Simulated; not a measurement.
# NaH (zincblende type): optics inputs, tried as typed

Aim: run 3 optics inputs for NaH (zincblende type) as typed, and read from each log whether it ends well.

Computed with an electronic-structure code (plane waves, PAW; the settings change from run to run, as each input shows, unless a step's input says otherwise).

## 1. The starting structure

It takes space group F-43m (No. 216, cubic). The conventional cell has a = 5.194 Å, b = 5.194 Å, c = 5.194 Å, α = 90.00°, β = 90.00°, γ = 90.00°. Around Na (site symmetry -43m) lie 4 H at 2.25 Å. Around H (site symmetry -43m) lie 4 Na at 2.25 Å.

Coordinates:

```
CELL_PARAMETERS angstrom
0.00000 2.59692 2.59692
2.59692 0.00000 2.59692
2.59692 2.59692 0.00000
ATOMIC_POSITIONS crystal
Na 0.00000 0.00000 0.00000
H 0.25000 0.25000 0.25000
```

The cell was relaxed beforehand with r2SCAN; those runs aren't shown.

For scale, an earlier run with the standard settings (PBE, 6×6×6, gaussian width 0.1 eV, scissors 0 eV) gave ε∞ 2.80; tallest peak of ε₂: 12.0 at 5.35 eV.

## 2. Try 1

The input, input.yaml:

```yaml
crystal:
  lattice:
    - [0.0, 2.5969210614, 2.5969210614]
    - [2.5969210614, 0.0, 2.5969210614]
    - [2.5969210614, 2.5969210614, 0.0]
  atoms:
    - { symbol: Na, position: [0.0, 0.0, 0.0] }
    - { symbol: H, position: [0.25, 0.25, 0.25] }
kpoints:
  mp_grid: { grid: [4, 4, 4] }
hamiltonian:
  xc: r2scan
scf:
  occupations: { method: fixed }
output:
  optics:
    e_range: [2, 10]
    de: 40
    sigma: 0.03
    scissors: 0
    scheme: gaussian
    bands: { spectra_wanted_up_to: 10 }
```

Run with:

```sh
dft run input.yaml --threads 4 --pin off --max-ram 3686MiB --backend cpu --events-out ev --progress --plain --runs-dir out
```

The program printed, shortened:

```text
Warning: RAYON_NUM_THREADS=4 ignored (pool sized by the plan → 4); use --threads N
[...]
Pseudopotentials: kind: paw
Pseudopotential: Na, paw, valence charge 9, recommended cutoff 500 eV (meta_gga), Na.paw
Pseudopotential: H, paw, valence charge 1, recommended cutoff 500 eV (meta_gga), H.paw
Functional definition: r2SCAN
[...]
Crystal: 2 atoms, lattice volume = 35.027 Å³
Basis set: ecut = 500 eV, 893 PW (Γ), exchange–correlation on 108×108×108 points (64 copies of the dense FFT grid, shifted against one another)
Bands: 9, of which v1, the nominal top of the filled ones, is band 5 counted from 1 (4 counted from 0)
Symmetry: 24 space group operations
Space group: F-43m (ITA 216), of the structure as read, at distance tolerance 3.3e-5 Å
k-points: 8 of 64 (time reversal used)
[...]
SCF iter   1: F=—  HF=-1505.006486 eV  |F-HF|=—  |Δ(HF+E_count)|=         —  Δρ=7.40e-3  dr2=9.46e-3  dr2_τ=8.96e-4  ethr=1.77e-3  ⟨swp⟩=4.1  Hψ=398  notcnv=0  defer=13
[...]
SCF iter   7: F=-1504.998180 eV  HF=-1504.998180 eV  |F-HF|=6.82e-13  |Δ(HF+E_count)|=  1.42e-10  Δρ=4.85e-8  dr2=2.34e-13  dr2_τ=5.84e-14  ethr=1.00e-12  ⟨swp⟩=4.6  Hψ=284  notcnv=0
[...]
NSCF: frozen V_eff on 8 k-points
[...]
NSCF: frozen V_eff on 1 k-points
SCF converged after 7 iterations
Free energy (F): -1504.998180 eV
[...]
E sigma→0 (E₀):  -1504.998180 eV
Fermi energy:    -0.643413 eV
[...]
--- Band table (eV; the first three rows and the last of 8) ---
  k-point 0: bands = ["-52.9257", "-23.3209", "-23.3209", "-23.3209", "-3.4533", "8.2044", "13.3164", "13.3164", "13.3164"]
[...]
```

Wall time 2.1 s (4 threads of Arm Neoverse V1, shared host); peak memory 0.46 GiB.

What is wrong: The run ended without an error, but left no usable result. The energy step is wider than the whole range. Fix: take a step of about 0.05 eV.

## 3. Try 2

The input, input.yaml:

```yaml
crystal:
  lattice:
    - [0.0, 2.5969210614, 2.5969210614]
    - [2.5969210614, 0.0, 2.5969210614]
    - [2.5969210614, 2.5969210614, 0.0]
  atoms:
    - { symbol: Na, position: [0.0, 0.0, 0.0] }
    - { symbol: H, position: [0.25, 0.25, 0.25] }
kpoints:
  mp_grid: { grid: [6, 6, 6] }
hamiltonian:
  xc: pbe
scf:
  occupations: { method: fixed }
output:
  optics:
    e_range: [0, 10]
    de: 0.2
    sigma: 0.25
    scissors: 1.0
    scheme: gaussian
    bands: scf
    kdotp_interpolation: "off"
```

Run with:

```sh
dft run input.yaml --threads 4 --pin off --max-ram 3686MiB --backend cpu --events-out ev --progress --plain --runs-dir out
```

The program printed:

```text
Warning: RAYON_NUM_THREADS=4 ignored (pool sized by the plan → 4); use --threads N
Engine: dft, aarch64-unknown-linux-gnu
Pseudopotentials: kind: paw
Pseudopotential: Na, paw, valence charge 9, recommended cutoff 420 eV (normal), Na.paw
Pseudopotential: H, paw, valence charge 1, recommended cutoff 420 eV (normal), H.paw
Functional definition: PBE
  parameter kappa = 0.804
  parameter beta = 0.06672455060314922
  exchange = pbe_x(kappa = kappa, mu = beta*pi^2/3)
  correlation = pbe_c(beta = beta)
Crystal: 2 atoms, lattice volume = 35.027 Å³
Basis set: ecut = 420 eV, 701 PW (Γ)
Bands: 9, of which v1, the nominal top of the filled ones, is band 5 counted from 1 (4 counted from 0)
Symmetry: 24 space group operations
Space group: F-43m (ITA 216), of the structure as read, at distance tolerance 3.3e-5 Å
k-points: 16 of 216 (time reversal used)
Non-local potential: Na, projectors of the file, l = 0: 3, l = 1: 2, l = 2: 1
Non-local potential: H, projectors of the file, l = 0: 2, l = 1: 1
PAW form: soft (Blöchl's): semilocal exchange-correlation on the pseudo side does not see the compensation charge
PAW one-centre angular grid: Na, 110 points (default); XC on 64 Gauss nodes
PAW one-centre angular grid: H, 110 points (default); XC on 64 Gauss nodes
Initial density: superposition of atomic densities (neutral atoms: chi_scale 0, normalization atom), corrected by the library's trained network
Initial wavefunctions: pseudopotential atomic-orbital guess
Functional: x = pbe(κ = 0.804, μ = 0.2195149727645171), c = pbe(β = 0.06672455060314922)
SCF iter   1: F=—  HF=-1502.583304 eV  |F-HF|=—  |Δ(HF+E_count)|=         —  Δρ=4.29e-4  dr2=2.78e-5  ethr=1.77e-3  ⟨swp⟩=4.2  Hψ=800  notcnv=0  defer=24
preconditioner: auto → none  [insulator: Δε(μ)=3.642 eV  Ē_g=9.997 eV  n_scr=8 (ndim 8)  ℏωp=8.9 eV  f_vac=0.089  ε∞_Penn≈1.8]
SCF iter   2: F=—  HF=-1502.583242 eV  |F-HF|=—  |Δ(HF+E_count)|=   6.18e-5  Δρ=2.50e-4  dr2=1.28e-5  ethr=2.78e-7  ⟨swp⟩=2.8  Hψ=399  notcnv=0  defer=29
SCF iter   3: F=—  HF=-1502.583283 eV  |F-HF|=—  |Δ(HF+E_count)|=   4.09e-5  Δρ=1.01e-4  dr2=1.55e-6  ethr=1.28e-7  ⟨swp⟩=2.1  Hψ=240  notcnv=0  defer=29
SCF iter   4: F=—  HF=-1502.583302 eV  |F-HF|=—  |Δ(HF+E_count)|=   1.89e-5  Δρ=3.03e-5  dr2=1.26e-7  ethr=1.55e-8  ⟨swp⟩=3.0  Hψ=221  notcnv=0  defer=14
SCF iter   5: F=—  HF=-1502.583303 eV  |F-HF|=—  |Δ(HF+E_count)|=   1.47e-6  Δρ=8.06e-6  dr2=9.25e-9  ethr=1.26e-9  ⟨swp⟩=3.0  Hψ=208  notcnv=0  defer=31
SCF iter   6: F=—  HF=-1502.583303 eV  |F-HF|=—  |Δ(HF+E_count)|=   1.68e-8  Δρ=1.99e-6  dr2=7.23e-10  ethr=9.25e-11  ⟨swp⟩=2.0  Hψ=224  notcnv=0  defer=31
SCF iter   7: F=-1502.583303 eV  HF=-1502.583303 eV  |F-HF|=1.82e-12  |Δ(HF+E_count)|=  7.74e-10  Δρ=1.41e-7  dr2=4.45e-12  ethr=1.00e-12  ⟨swp⟩=2.9  Hψ=695  notcnv=0
SCF 1 converged in 7 iterations: F = -1502.583303 eV  dr2 = 4.45e-12
NSCF: frozen V_eff on 1 k-points
NSCF: frozen V_eff on 1 k-points
SCF converged after 7 iterations
Free energy (F): -1502.583303 eV
Harris-Foulkes:  -1502.583303 eV  (|F-HF|=1.82e-12)
Internal energy: -1502.583303 eV  (E = F + TS)
E sigma→0 (E₀):  -1502.583303 eV
Fermi energy:    -0.348922 eV
--- Per-component energies (eV) ---
  E_band       = -237.239164
  E_kinetic    = 134.076462
  E_local      = -1415.083301  (includes V_loc(G=0)·N_el)
  E_nonlocal   = 116.601460
  E_hartree    = 514.610365
  E_xc         = -48.047066
  E_vxc        = -61.773340  (∫ρ·V_xc dr)
  E_paw        = -263.567553  (= ΣΔE_a)
  E_vpaw       = -40.279913  (= ΣTr[D̂ρ^β])
  E_aug_tail   = -0.001220  (compensation charges beyond the density's cutoff)
  E_ewald      = -541.172450
  E_smearing   = -0.000000  (= −TS)
  E_closure    = -0.000000  (closes the sum)
  Σ components = -1502.583303   (vs F -1502.583303, Δ=0.00e0)
--- Band table (eV; the first three rows and the last of 16) ---
  k-point 0: bands = ["-50.4198", "-22.3213", "-22.3213", "-22.3213", "-3.1600", "7.8957", "13.0103", "13.0103", "13.0103"]
  k-point 1: bands = ["-50.4192", "-22.3333", "-22.3228", "-22.3228", "-2.7786", "6.7618", "11.8244", "12.6252", "12.6252"]
  k-point 2: bands = ["-50.4179", "-22.3570", "-22.3260", "-22.3260", "-1.7861", "4.5495", "10.6986", "12.2917", "12.2917"]
  k-point 15: bands = ["-50.4164", "-22.3600", "-22.3448", "-22.3380", "-0.3489", "5.2398", "6.0043", "7.5538", "12.0719"]
```

It took 0.66 s on 4 threads of Arm Neoverse V1, shared host; peak memory 0.25 GiB.

optics.tsv begins:

```
# eps_inf(xx yy zz) = 2.458560 2.458560 2.458560
# eps_inf_bands = summed_by_request
# eps_inf_summed_bands(xx yy zz) = 2.458560 2.458560 2.458560
# eps_inf_relative_error = 0.0081
# f_sum_n_eff(xx yy zz) = 1.992339 1.992339 1.992339 of n_electrons = 10.000000
# n_bands = 9
# valid_up_to_ev = 10.076179
# least_direct_gap_ev = 4.318025e0 at k(fractional) = 0.000000 0.000000 -0.500000, k_point = 3, channel = 0, bands = 4 5 (counted from 0)
```

The dielectric function from optics.tsv (isotropic), one row in 2:

```
E (eV)  ε₂ xx  ε₁ xx
  4.40   0.00   3.83
  4.80   0.02   4.66
  5.20   0.99   6.29
  5.60   4.33   8.41
  6.00   8.18   3.31
  6.40   8.72  -0.28
  6.80   3.69  -3.61
  7.20   0.98  -1.01
  7.60   1.75  -0.65
  8.00   0.89   0.45
  8.40   2.36  -0.53
  8.80   1.05  -0.51
  9.20   0.24  -0.44
  9.60   0.66   0.80
 10.00   0.83  -0.15
```

Tallest peaks of ε₂: 8.2 at 6.00 eV, 8.7 at 6.40 eV, 2.4 at 8.40 eV.

## 4. Try 3

input.yaml: that of step 3 with these lines changed.

```diff
@@ -9,3 +9,3 @@
 kpoints:
-  mp_grid: { grid: [6, 6, 6] }
+  mp_grid: { grid: [1, 1, 1] }
 hamiltonian:
@@ -16,8 +16,11 @@
   optics:
-    e_range: [0, 10]
+    e_range: [0, 20]
     de: 0.2
     sigma: 0.25
-    scissors: 1.0
+    scissors: 0.6
     scheme: gaussian
-    bands: scf
-    kdotp_interpolation: "off"
+    bands: { spectra_wanted_up_to: 20 }
+  write_density: true
+  write_potential: true
+  elf: true
+  volumetric_format: npy
```

Run with:

```sh
dft run input.yaml --threads 4 --pin off --max-ram 3686MiB --backend cpu --events-out ev --progress --plain --runs-dir out
```

The program printed, shortened:

```text
Warning: RAYON_NUM_THREADS=4 ignored (pool sized by the plan → 4); use --threads N
[...]
Pseudopotentials: kind: paw
Pseudopotential: Na, paw, valence charge 9, recommended cutoff 420 eV (normal), Na.paw
Pseudopotential: H, paw, valence charge 1, recommended cutoff 420 eV (normal), H.paw
Functional definition: PBE
[...]
Crystal: 2 atoms, lattice volume = 35.027 Å³
Basis set: ecut = 420 eV, 701 PW (Γ)
Bands: 9, of which v1, the nominal top of the filled ones, is band 5 counted from 1 (4 counted from 0)
Symmetry: 24 space group operations
Space group: F-43m (ITA 216), of the structure as read, at distance tolerance 3.3e-5 Å
k-points: 1
[...]
SCF iter   1: F=—  HF=-1506.427972 eV  |F-HF|=—  |Δ(HF+E_count)|=         —  Δρ=4.22e-2  dr2=8.16e-1  ethr=1.77e-3  ⟨swp⟩=5.0  Hψ=53  notcnv=0
[...]
SCF iter   8: F=-1506.180104 eV  HF=-1506.180104 eV  |F-HF|=4.55e-13  |Δ(HF+E_count)|=  3.46e-11  Δρ=4.36e-8  dr2=6.03e-13  ethr=1.00e-12  ⟨swp⟩=3.0  Hψ=30  notcnv=0
[...]
NSCF: frozen V_eff on 1 k-points
[...]
WARN: output.optics: on 95 of the rows wanted, those up to 20.000 eV, the energy-loss function is not bounded in the bands left out, and is left empty along some axis. In full: what the bands over the 16 summed would add to eps1, eps2 and the energy-loss function is held between a lower [...]
SCF converged after 8 iterations
Free energy (F): -1506.180104 eV
[...]
E sigma→0 (E₀):  -1506.180104 eV
Fermi energy:    -4.053897 eV
[...]
--- Band table (eV) ---
  k-point 0: bands = ["-50.2125", "-22.1225", "-22.1225", "-22.1225", "-4.0539", "6.6817", "12.5512", "12.5512", "12.5512"]
```

It took 0.98 s on 4 threads of Arm Neoverse V1, shared host; peak memory 0.33 GiB.

optics.tsv begins:

```
# eps_inf(xx yy zz) = 2.166712 2.166712 2.166712
# eps_inf_bands = summed_not_bounded
# eps_inf_summed_bands(xx yy zz) = 2.166712 2.166712 2.166712
# eps_inf_completed(xx yy zz) = withheld withheld withheld
# eps2_relative_error = 0.0111
# eps_inf_relative_error = 0.0634
# f_sum_n_eff(xx yy zz) = 3.183303 3.183303 3.183303 of n_electrons = 10.000000
# n_bands = 16
# n_bands_set_by = photon_energy
# valid_up_to_ev = 24.037673
# least_direct_gap_ev = 1.073563e1 at k(fractional) = 0.000000 0.000000 0.000000, k_point = 0, channel = 0, bands = 4 5 (counted from 0)
```

The dielectric function from optics.tsv (isotropic), one row in 5 (narrow peaks fall between the rows):

```
E (eV)  ε₂ xx  ε₁ xx
  4.80   0.00   3.29
  5.80   2.11   6.09
  6.80   7.39  -0.70
  7.80   1.31  -0.12
  8.80   0.92   0.17
  9.80   0.77   0.37
 10.80   0.64   0.46
 11.80   0.55   0.46
 12.80   0.40   0.50
 13.80   0.31   0.57
 14.80   0.25   0.59
 15.80   0.12   0.75
 16.80   0.25   0.72
 17.80   0.16   0.70
 18.80   0.11   0.77
 19.80   0.08   0.79
```

Tallest peaks of ε₂: 7.4 at 6.60 eV, 1.3 at 8.00 eV.

Diagnosis: No error, yet the numbers are spoiled by the input. The mesh is a single k point. Fix: use a mesh like that of the sound run.

## 5. Summary

| try | settings | ended | result | fault | time |
| --- | --- | --- | --- | --- | --- |
| 1 | r2SCAN, 4×4×4, gaussian width 0.03 eV, scissors 0 eV | ended, no usable result |  | the energy step is wider than the whole range | 2.1 s |
| 2 | PBE, 6×6×6, gaussian width 0.25 eV, scissors 1 eV | converged | ε∞ 2.46; tallest peak of ε₂: 8.7 at 6.40 eV |  | 0.66 s |
| 3 | PBE, 1×1×1, gaussian width 0.25 eV, scissors 0.6 eV | converged | ε∞ 2.17; tallest peak of ε₂: 7.4 at 6.60 eV | the mesh is a single k point | 0.98 s |

1 ended, no usable result, 2 converged. These numbers test the settings; they aren't properties of the solid.
